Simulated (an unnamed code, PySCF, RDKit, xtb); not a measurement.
# Isomers of WNH2ClO2, a sample narrowed down

A sample of isomers of WNH2ClO2 is drawn. Aim: find which of them has the lowest free energy at 298.15 K, then its properties. The sample is small against all isomers, and the most stable one of this formula need not be in it. One structure proposed beforehand is put among the starts (marked given), to see whether the search confirms or beats it.

The funnel: GFN2-xTB relaxations, single points with a density functional, relaxations at PBE0-D4/def2-SVP, harmonic vibrations, and a last energy at a higher level. All values are calculated.

1 further run of the same task is left out (set aside as unsound or not needed).

## Step 1: Possible bonding patterns

Isomers were drawn by moving bonds and hydrogen atoms under normal valences; this is a sample, not all of them. O–O, O–halogen and N–halogen bonds and N–N–N chains are not drawn. That gives 1 candidate.

```tsv
label	SMILES	spin
c908	[NH2][W](=[O])(=[O])[Cl]	singlet
```

Candidates are built by distance geometry, with a force field where one applies, in up to four conformers (letters a to d). 6 more come from a given structure, shaken or with two atoms exchanged.

## Step 2: Search with GFN2-xTB

All 10 starts are relaxed the same way. One of them, c747 (given structure shaken), in full:

start.xyz

```xyz
7
c747
Cl     1.226104     0.730033    -2.079770
N     -0.894339     0.207070     0.641107
O      1.567090    -1.523622     0.792322
O     -0.849821    -1.533481    -0.980365
W      0.065145    -0.675909    -0.721608
H     -1.873169     0.808086     1.149471
H     -0.259746     0.780156     1.524712
```

Launch:

```bash
xtb start.xyz --gfn 2 --opt
```

Output (excerpt; [...] marks lines left out):

```text
* xtb version 6.7.1
[...]
          :  # basis functions                  34          :
[...]
          :  # electrons                        32          :
[...]
          :  Hamiltonian                  GFN2-xTB          :
[...]
          :  net charge                          0          :
          :  unpaired electrons                  0          :
[...]
   *** convergence criteria satisfied after 30 iterations ***
[...]
   *** GEOMETRY OPTIMIZATION CONVERGED AFTER 19 ITERATIONS ***
[...]
   *** convergence criteria satisfied after 4 iterations ***
[...]
         ::                     SUMMARY                     ::
         :::::::::::::::::::::::::::::::::::::::::::::::::::::
         :: total energy             -19.154694138440 Eh    ::
         :: gradient norm              0.000672096513 Eh/a0 ::
         :: HOMO-LUMO gap              3.890614257259 eV    ::
         ::.................................................::
         :: SCC energy               -19.244079090626 Eh    ::
         :: -> isotropic ES            0.013419817077 Eh    ::
         :: -> anisotropic ES          0.001585257708 Eh    ::
         :: -> anisotropic XC         -0.002832579302 Eh    ::
         :: -> dispersion             -0.005281645357 Eh    ::
         :: repulsion energy           0.089384952186 Eh    ::
         :: add. restraining           0.000000000000 Eh    ::
         :: total charge              -0.000000000000 e     ::
         :::::::::::::::::::::::::::::::::::::::::::::::::::::
[...]
        16        2.0000           -0.4257175             -11.5844 (HOMO)
        17                         -0.2827400              -7.6937 (LUMO)
[...]
     #   Z          covCN         q      C6AA      α(0)
     1  17 Cl       0.865    -0.094   102.041    15.454
     2   7 N        2.597    -0.393    30.201     8.162
     3   8 O        0.830    -0.495    23.694     6.526
     4   8 O        0.830    -0.495    23.696     6.526
     5  74 W        3.405     1.039   395.083    43.839
     6   1 H        0.860     0.220     1.011     1.575
     7   1 H        0.860     0.220     1.010     1.575
[...]
     #   Z sym  total        # sym  WBO       # sym  WBO       # sym  WBO
 ---------------------------------------------------------------------------
     1  17 Cl   1.545 --     5 W    1.284
     2   7 N    3.244 --     5 W    1.291     6 H    0.875     7 H    0.875
     3   8 O    2.383 --     5 W    2.119     4 O    0.108
     4   8 O    2.383 --     5 W    2.119     3 O    0.108
     5  74 W    6.947 --     3 O    2.119     4 O    2.119     2 N    1.291
                             1 Cl   1.284
     6   1 H    0.952 --     2 N    0.875
     7   1 H    0.952 --     2 N    0.875
 ---------------------------------------------------------------------------
[...]
molecular dipole:
                 x           y           z       tot (Debye)
 q only:       -0.634       1.725       0.652
   full:       -0.676       1.906       0.686       5.429
molecular quadrupole (traceless):
[...]
          | TOTAL ENERGY              -19.154694138440 Eh   |
          | GRADIENT NORM               0.000672096513 Eh/α |
          | HOMO-LUMO GAP               3.890614257259 eV   |
           -------------------------------------------------
[...]
```

## Step 3: The minima found

10 of the 10 relaxations converged; 7 ended on a minimum already found. 3 distinct structures remain:

```tsv
label	start	SMILES after	spin	energy (kcal/mol)
c908c	drawn	[NH2][W](=[O])(=[O])[Cl]	singlet	0.0
c407	altered	[NH2][W](=[O])(=[O])[Cl]	triplet	75.1
c866	altered	[NH2][W]1([Cl])[O][O]1 ‡	triplet	85.4
```

‡ marks the bonded skeleton alone, with all bonds drawn single: no Lewis structure was assigned that passes a check against the bond lengths.

GFN2-xTB has no spin polarisation, so it can't rank spin states and is rough for open shells.

## Step 4: Second filter: single points

A choice of the minima (the low ones first, few conformers of a pattern, up to a cap) and the lowest that fell apart get a single point at r2SCAN-D4/def2-SVP on the tight-binding geometry. The first, c908c:

input.yaml

```yaml
crystal:
  periodic: [false, false, false]
  atoms:
    - {symbol: Cl, position_ang: [-2.142557, 1.910324, -2.040292]}
    - {symbol: N, position_ang: [-1.305169, -0.859853, -0.235242]}
    - {symbol: O, position_ang: [-0.262055, -0.434786, -2.969450]}
    - {symbol: O, position_ang: [0.690747, 1.230614, -0.858305]}
    - {symbol: W, position_ang: [-0.603843, 0.422133, -1.563644]}
    - {symbol: H, position_ang: [-1.645454, -1.806315, -0.442879]}
    - {symbol: H, position_ang: [-1.097446, -0.845290, 0.770738]}
basis:
  gaussian: {orbitals: def2-SVP}
magnetization: {spin_polarized: false, initial_magnetization: 0}
hamiltonian: {xc: r2scan, dispersion: d4}
scf: {lower_state_search: off}
output: {orbitals: {seedname: orbitals}}
```

Launch:

```bash
dft run input.yaml --threads 2 --pin off --max-ram 5220MiB --events-out events.jsonl --progress --plain --runs-dir runs
```

Output (excerpt; [...] marks lines left out):

```text
Warning: RAYON_NUM_THREADS=2 ignored (pool sized by the plan → 2); use --threads N
Functional definition: r2SCAN
  name "r2SCAN"
[...]
1076 factors; their error is unknown
[...]
mean field -19959.48278489 eV, -733.4974633215 hartree, gradient 7.0e-6 eV, S^2 0.000000; 0 other end points of the search recorded, 0 dependent functions left out
reference -19959.48280773 eV, -733.4974641607 hartree; 28, 28 occupied and 74, 74 virtual orbitals, 1076 factors
Total energy: -19959.52788018 eV, -733.4991205428 hartree
Checks for a lower state left out: stability, starts, cluster_reference, orbital_swaps, neighbouring_geometries, increment
```

Wall time 1.5 s (2 threads of Intel Xeon Platinum 8488C (Sapphire Rapids), shared host).

Relative energies in kcal/mol, each column from its lowest structure that stays in one piece:

```tsv
label	SMILES	spin	GFN2-xTB	r2SCAN-D4/def2-SVP
c908c	[NH2][W](=[O])(=[O])[Cl]	singlet	0.0	0.0
c407	[NH2][W](=[O])(=[O])[Cl]	triplet	75.1	73.4
c866	[NH2][W]1([Cl])[O][O]1 ‡	triplet	85.4	129.7
```

‡ marks the bonded skeleton alone, with all bonds drawn single: no Lewis structure was assigned that passes a check against the bond lengths.

## Step 5: Third filter: density-functional geometries

3 candidates are relaxed at PBE0-D4/def2-SVP (chosen among the lowest in one piece, with other spins of them). The first, c908c:

input.yaml, as its differences from that of step 4:

```diff
@@ -11,6 +11,10 @@
 basis:
-  gaussian: {orbitals: def2-SVP}
-magnetization: {spin_polarized: false, initial_magnetization: 0}
-hamiltonian: {xc: r2scan, dispersion: d4}
-scf: {lower_state_search: off}
-output: {orbitals: {seedname: orbitals}}
+  gaussian:
+    orbitals: def2-SVP
+scf:
+  lower_state_search: "off"
+relax:
+  f_tol: 0.003
+hamiltonian:
+  xc: pbe0
+  dispersion: d4
```

Launch:

```bash
dft run input.yaml --threads 2 --pin off --max-ram 5220MiB --events-out events.jsonl --progress --plain --runs-dir runs
```

Output (excerpt; [...] marks lines left out):

```text
Warning: RAYON_NUM_THREADS=2 ignored (pool sized by the plan → 2); use --threads N
[...]
Functional definition: PBE0
  name "PBE0"
[...]
1066 factors; integrals over basis functions are off by at most 3.9e-4 eV
[...]
mean field -19951.13924505 eV, -733.1908438877 hartree, gradient 4.3e-6 eV, S^2 0.000000; 0 other end points of the search recorded, 0 dependent functions left out
[...]
reference -19951.13929336 eV, -733.1908456632 hartree; 28, 28 occupied and 74, 74 virtual orbitals, 1066 factors
relax step   1: F+E_penalty+E_count = -19951.30690122 eV  Δ(F+E_penalty+E_count) = +0.000e0 eV  max|allowed force component| = 2.306e0 eV/Å  Δτ_max = 0.0000 Å  (17 SCF iters, accepted)
[...]
relax step   6: F+E_penalty+E_count = -19951.53977899 eV  Δ(F+E_penalty+E_count) = -5.131e-5 eV  max|allowed force component| = 1.163e-2 eV/Å  Δτ_max = 0.0042 Å  (25 SCF iters, accepted)
[...]
relax step   7: F+E_penalty+E_count = -19951.53978601 eV  Δ(F+E_penalty+E_count) = -7.015e-6 eV  max|allowed force component| = 1.969e-3 eV/Å  Δτ_max = 0.0016 Å  (16 SCF iters, accepted)
Total energy: -19951.53983451 eV, -733.2055652787 hartree
Atom 0 at    -2.240120     1.968776    -2.043902 Å, force     0.000132     0.000084    -0.000101 eV/Å
Atom 1 at    -1.275592    -0.871892    -0.238073 Å, force    -0.001139    -0.000173     0.000719 eV/Å
Atom 2 at    -0.202805    -0.459536    -2.931967 Å, force    -0.001032     0.000060     0.000908 eV/Å
Atom 3 at     0.729096     1.167662    -0.869994 Å, force    -0.001256    -0.000330     0.000375 eV/Å
Atom 4 at    -0.640954     0.406444    -1.533712 Å, force     0.001969     0.000050    -0.001002 eV/Å
Atom 5 at    -1.648138    -1.786939    -0.481151 Å, force     0.000793     0.000357    -0.000187 eV/Å
Atom 6 at    -1.087264    -0.807687     0.759725 Å, force     0.000533    -0.000048    -0.000713 eV/Å
Dipole moment:    -0.447074    -0.495008     0.592698 e Å
Checks for a lower state left out: stability, starts, cluster_reference, orbital_swaps, neighbouring_geometries, increment
```

Run time: 13 s. Hardware: 2 threads of Intel Xeon Platinum 8488C (Sapphire Rapids), shared host.

Energy change by step (eV): 0.0000, -0.2240, -0.2309, -0.2325, -0.2328, -0.2329, -0.2329.

After the run. Bond lengths: Cl1–W5 2.293 Å, N2–W5 1.928 Å, O3–W5 1.702 Å, O4–W5 1.702 Å, N2–H6 1.017 Å, N2–H7 1.017 Å. Angles: Cl1–W5–N2 111.8°, Cl1–W5–O3 110.1°, Cl1–W5–O4 110.1°, N2–W5–O3 107.4°, N2–W5–O4 107.4°, O3–W5–O4 109.9°, W5–N2–H6 123.8°, W5–N2–H7 123.8°, H6–N2–H7 111.0°.

## Step 6: The relaxed candidates

```tsv
label	spin	r2SCAN-D4/def2-SVP (kcal/mol)	PBE0-D4/def2-SVP, relaxed (kcal/mol)	time
c908c	singlet	0.0	0.0	13 s
c407	triplet	73.4	70.3	74 s
c866	triplet	129.7	119.1	37 s
```

c908c: Bond lengths: Cl1–W5 2.293 Å, N2–W5 1.928 Å, O3–W5 1.702 Å, O4–W5 1.702 Å, N2–H6 1.017 Å, N2–H7 1.017 Å. Angles: Cl1–W5–N2 111.8°, Cl1–W5–O3 110.1°, Cl1–W5–O4 110.1°, N2–W5–O3 107.4°, N2–W5–O4 107.4°, O3–W5–O4 109.9°, W5–N2–H6 123.8°, W5–N2–H7 123.8°, H6–N2–H7 111.0°.

c407: Bond lengths: Cl1–W5 2.405 Å, N2–W5 2.167 Å, O3–W5 1.711 Å, O4–W5 1.711 Å, N2–H6 1.023 Å, N2–H7 1.023 Å. Angles: Cl1–W5–N2 67.8°, Cl1–W5–O3 118.9°, Cl1–W5–O4 118.9°, N2–W5–O3 114.5°, N2–W5–O4 114.5°, O3–W5–O4 114.0°, W5–N2–H6 123.4°, W5–N2–H7 123.4°, H6–N2–H7 109.6°.

c866: Bond lengths: Cl1–W5 2.294 Å, N2–W5 1.910 Å, O3–W5 1.909 Å, O4–W5 1.909 Å, N2–H6 1.020 Å, N2–H7 1.020 Å. Angles: Cl1–W5–N2 111.8°, Cl1–W5–O3 127.1°, Cl1–W5–O4 127.1°, N2–W5–O3 115.4°, N2–W5–O4 115.4°, O3–W5–O4 44.5°, W5–N2–H6 124.6°, W5–N2–H7 124.6°, H6–N2–H7 110.6°. 

## Step 7: Vibrations and thermal terms

The lowest few in one piece go on as finalists. Harmonic vibrations at PBE0-D4/def2-SVP test each finalist and give the zero-point energy and the thermal terms. The first, c908c:

input.yaml

```yaml
crystal:
  periodic: [false, false, false]
  atoms:
    - {symbol: Cl, position_ang: [-2.240120, 1.968776, -2.043902]}
    - {symbol: "N", position_ang: [-1.275592, -0.871892, -0.238073]}
    - {symbol: O, position_ang: [-0.202805, -0.459536, -2.931967]}
    - {symbol: O, position_ang: [0.729096, 1.167662, -0.869994]}
    - {symbol: W, position_ang: [-0.640954, 0.406444, -1.533712]}
    - {symbol: H, position_ang: [-1.648138, -1.786939, -0.481151]}
    - {symbol: H, position_ang: [-1.087264, -0.807687, 0.759725]}
basis:
  gaussian: {orbitals: def2-SVP}
hamiltonian: {xc: pbe0, dispersion: d4}
scf: {lower_state_search: "off"}
phonons: {}
```

Launch:

```bash
dft run input.yaml --threads 2 --pin off --max-ram 5220MiB --events-out events.jsonl --progress --plain --runs-dir runs
```

Output (excerpt; [...] marks lines left out):

```text
Warning: RAYON_NUM_THREADS=2 ignored (pool sized by the plan → 2); use --threads N
[... 2 set-up lines as earlier in the session ...]
[...]
1066 factors; integrals over basis functions are off by at most 3.7e-4 eV
[...]
mean field -19951.37416360 eV, -733.1994769852 hartree, gradient 2.2e-6 eV, S^2 0.000000; 0 other end points of the search recorded, 0 dependent functions left out
[...]
reference -19951.37421205 eV, -733.1994787655 hartree; 28, 28 occupied and 74, 74 virtual orbitals, 1066 factors
[...]
1066 factors; integrals over basis functions are off by at most 3.7e-4 eV
mean field -19951.37410438 eV, -733.1994748088 hartree, gradient 2.5e-6 eV, S^2 0.000000; 0 other end points of the search recorded, 0 dependent functions left out
[...]
reference -19951.37415282 eV, -733.1994765892 hartree; 28, 28 occupied and 74, 74 virtual orbitals, 1066 factors
[...]
Total energy: -19951.53987187 eV, -733.2055666518 hartree
Atom 0 at    -2.240120     1.968776    -2.043902 Å, force     0.000581    -0.000279    -0.000027 eV/Å
Atom 1 at    -1.275592    -0.871892    -0.238073 Å, force    -0.001062    -0.000389     0.000844 eV/Å
Atom 2 at    -0.202805    -0.459536    -2.931967 Å, force    -0.001209     0.000237     0.001369 eV/Å
Atom 3 at     0.729096     1.167662    -0.869994 Å, force    -0.001706    -0.000613     0.000242 eV/Å
Atom 4 at    -0.640954     0.406444    -1.533712 Å, force     0.002065     0.000736    -0.001521 eV/Å
Atom 5 at    -1.648138    -1.786939    -0.481151 Å, force     0.000797     0.000360    -0.000188 eV/Å
Atom 6 at    -1.087264    -0.807687     0.759725 Å, force     0.000534    -0.000051    -0.000719 eV/Å
Dipole moment:    -0.447074    -0.495007     0.592697 e Å
Vibrations: 153.83 167.48 228.19 234.68 326.36 373.36 412.41 539.68 673.40 733.51 1015.94 1053.78 1513.74 3575.81 3679.33 cm⁻¹, zero-point energy 0.910137 eV
Checks for a lower state left out: stability, starts, cluster_reference, orbital_swaps, neighbouring_geometries, increment
```

Run time: 68 s. Hardware: 2 threads of Intel Xeon Platinum 8488C (Sapphire Rapids), shared host.

## Step 8: Zero-point energy and free-energy terms

At 298.15 K and 1 atm, ideal gas, rigid rotor and harmonic oscillator:

```tsv
label	SMILES	spin	point group	lowest mode (cm⁻¹)	zero-point (kcal/mol)	G − E (kcal/mol)
c908c	[NH2][W](=[O])(=[O])[Cl]	singlet	Cs	154	21.0	0.8
c407	[NH2][W](=[O])(=[O])[Cl]	triplet	Cs	84	19.8	-1.9
c866	[NH2][W]1([Cl])[O][O]1 ‡	triplet	Cs	112	20.2	-1.1
```

‡ marks the bonded skeleton alone, with all bonds drawn single: no Lewis structure was assigned that passes a check against the bond lengths.

## Step 9: Last filter: a higher level

Single points at CCSD(T)/def2-SVP + MP2/def2-TZVPP - MP2/def2-SVP on the refined geometries decide the order.

c908c, CCSD(T)/def2-SVP:

input.yaml

```yaml
basis:
  gaussian:
    orbitals: def2-SVP
crystal:
  periodic: [false, false, false]
  atoms:
    - {symbol: Cl, position_ang: [-2.240120, 1.968776, -2.043902]}
    - {symbol: N, position_ang: [-1.275592, -0.871892, -0.238073]}
    - {symbol: O, position_ang: [-0.202805, -0.459536, -2.931967]}
    - {symbol: O, position_ang: [0.729096, 1.167662, -0.869994]}
    - {symbol: W, position_ang: [-0.640954, 0.406444, -1.533712]}
    - {symbol: H, position_ang: [-1.648138, -1.786939, -0.481151]}
    - {symbol: H, position_ang: [-1.087264, -0.807687, 0.759725]}
correlation:
  method: ccsd_t
  frozen_orbitals: {"N": 1, O: 1, W: 0, H: 0, Cl: 5}
```

Launch:

```bash
dft run input.yaml --threads 2 --pin off --max-ram 5220MiB --events-out events.jsonl --progress --plain --runs-dir runs
```

Output (excerpt; [...] marks lines left out):

```text
Warning: RAYON_NUM_THREADS=2 ignored (pool sized by the plan → 2); use --threads N
Functional definition: HF
  name "HF"
[...]
975 factors; integrals over basis functions are off by at most 1.0e-3 eV
[...]
mean field -19892.66048233 eV, -731.0417889962 hartree, gradient 2.0e-6 eV, S^2 0.000000; 0 other end points of the search recorded, 0 dependent functions left out
8 core orbitals not correlated: weight in the atoms' cores, before any rotation towards them, 1.000 or more for the frozen orbitals, at most 0.000 for the correlated occupied ones
reference -19892.66048233 eV, -731.0417889962 hartree; 20, 20 occupied and 74, 74 virtual orbitals, 975 factors
second order -29.48937062 eV of doubles, -0.00000000 eV of singles
cycle   1  -26.15075634 eV  change     3.3e0 eV  update   3.0e-1
[...]
cycle  12  -28.12391835 eV  change    2.0e-5 eV  update   1.2e-5
perturbative correction -1.38310277 eV, -0.0508280894 hartree
Total energy: -19922.16750346 eV, -732.1261520220 hartree
```

Wall time 12 s (2 threads of Intel Xeon Platinum 8488C (Sapphire Rapids), shared host).

## Step 10: c908c at MP2/def2-TZVPP

input.yaml, as its differences from that of step 9:

```diff
@@ -1,4 +1 @@
-basis:
-  gaussian:
-    orbitals: def2-SVP
 crystal:
@@ -13,4 +10,4 @@
     - {symbol: H, position_ang: [-1.087264, -0.807687, 0.759725]}
-correlation:
-  method: ccsd_t
-  frozen_orbitals: {"N": 1, O: 1, W: 0, H: 0, Cl: 5}
+basis:
+  gaussian: {orbitals: def2-TZVPP}
+correlation: {method: mp2, frozen_orbitals: {"N": 1, O: 1, W: 0, H: 0, Cl: 5}}
```

Launch:

```bash
dft run input.yaml --threads 2 --pin off --max-ram 5220MiB --events-out events.jsonl --progress --plain --runs-dir runs
```

Output:

```text
Warning: RAYON_NUM_THREADS=2 ignored (pool sized by the plan → 2); use --threads N
[... 2 set-up lines as earlier in the session ...]
  exchange = exact_x
  correlation = 0
1391 factors; integrals over basis functions are off by at most 1.2e-3 eV
mean field evaluation 1: about -19892.7537 eV, gradient 8.1e1 eV
mean field evaluation 2: about -19893.0278 eV, gradient 8.2e1 eV
mean field evaluation 4: about -19904.8814 eV, gradient 9.0e0 eV
mean field evaluation 8: about -19905.0996 eV, gradient 1.2e0 eV
mean field evaluation 16: about -19905.1036 eV, gradient 8.7e-6 eV
mean field -19905.10357470 eV, -731.4990642065 hartree, gradient 8.7e-6 eV, S^2 0.000000; 0 other end points of the search recorded, 0 dependent functions left out
8 core orbitals not correlated: weight in the atoms' cores, before any rotation towards them, 1.000 or more for the frozen orbitals, at most 0.000 for the correlated occupied ones
reference -19905.10357470 eV, -731.4990642065 hartree; 20, 20 occupied and 191, 191 virtual orbitals, 1391 factors
second order -38.17329541 eV of doubles, -0.00000000 eV of singles
Total energy: -19943.27687012 eV, -732.9019069382 hartree
```

Wall time 4.8 s (2 threads of Intel Xeon Platinum 8488C (Sapphire Rapids), shared host).

## Step 11: c407 at CCSD(T)/def2-SVP

input.yaml

```yaml
crystal:
  periodic: [false, false, false]
  atoms:
    - {symbol: Cl, position_ang: [1.289974, -1.044973, 1.175991]}
    - {symbol: "N", position_ang: [-0.616908, 0.614087, 0.777201]}
    - {symbol: O, position_ang: [1.207029, 0.687120, -1.936609]}
    - {symbol: O, position_ang: [-0.694312, -1.456743, -1.753735]}
    - {symbol: W, position_ang: [0.319202, -0.361297, -0.916042]}
    - {symbol: H, position_ang: [-1.307373, 0.157497, 1.378947]}
    - {symbol: H, position_ang: [-0.197603, 1.404309, 1.274237]}
basis:
  gaussian: {orbitals: def2-SVP}
magnetization: {spin_polarized: true, initial_magnetization: 2}
correlation: {method: ccsd_t, frozen_orbitals: {"N": 1, O: 1, W: 0, H: 0, Cl: 5}}
scf: {omitted_lower_state_checks: [cluster_reference]}
```

Launch:

```bash
dft run input.yaml --threads 2 --pin off --max-ram 5220MiB --events-out events.jsonl --progress --plain --runs-dir runs
```

Output (excerpt; [...] marks lines left out):

```text
Warning: RAYON_NUM_THREADS=2 ignored (pool sized by the plan → 2); use --threads N
[... 2 set-up lines as earlier in the session ...]
[...]
977 factors; integrals over basis functions are off by at most 7.0e-4 eV
[...]
mean field -19890.74695263 eV, -730.9714680767 hartree, gradient 7.0e-6 eV, S^2 2.062177; 4 other end points of the search recorded, 0 dependent functions left out
8 core orbitals not correlated: weight in the atoms' cores, before any rotation towards them, 1.000 or more for the frozen orbitals, at most 0.000 for the correlated occupied ones
reference -19890.74695263 eV, -730.9714680767 hartree; 21, 19 occupied and 73, 75 virtual orbitals, 977 factors
second order -27.51720867 eV of doubles, -0.00000000 eV of singles
cycle   1  -25.13552828 eV  change     2.4e0 eV  update   2.7e-1
[...]
cycle  16  -26.99726329 eV  change   -9.0e-6 eV  update   1.2e-5
perturbative correction -1.24705346 eV, -0.0458283693 hartree
Total energy: -19918.99126938 eV, -732.0094275725 hartree
Checks for a lower state left out: cluster_reference
```

Run time: 52 s. Hardware: 2 threads of Intel Xeon Platinum 8488C (Sapphire Rapids), shared host; peak memory 1.2 GiB.

[end of part 1 of 2]
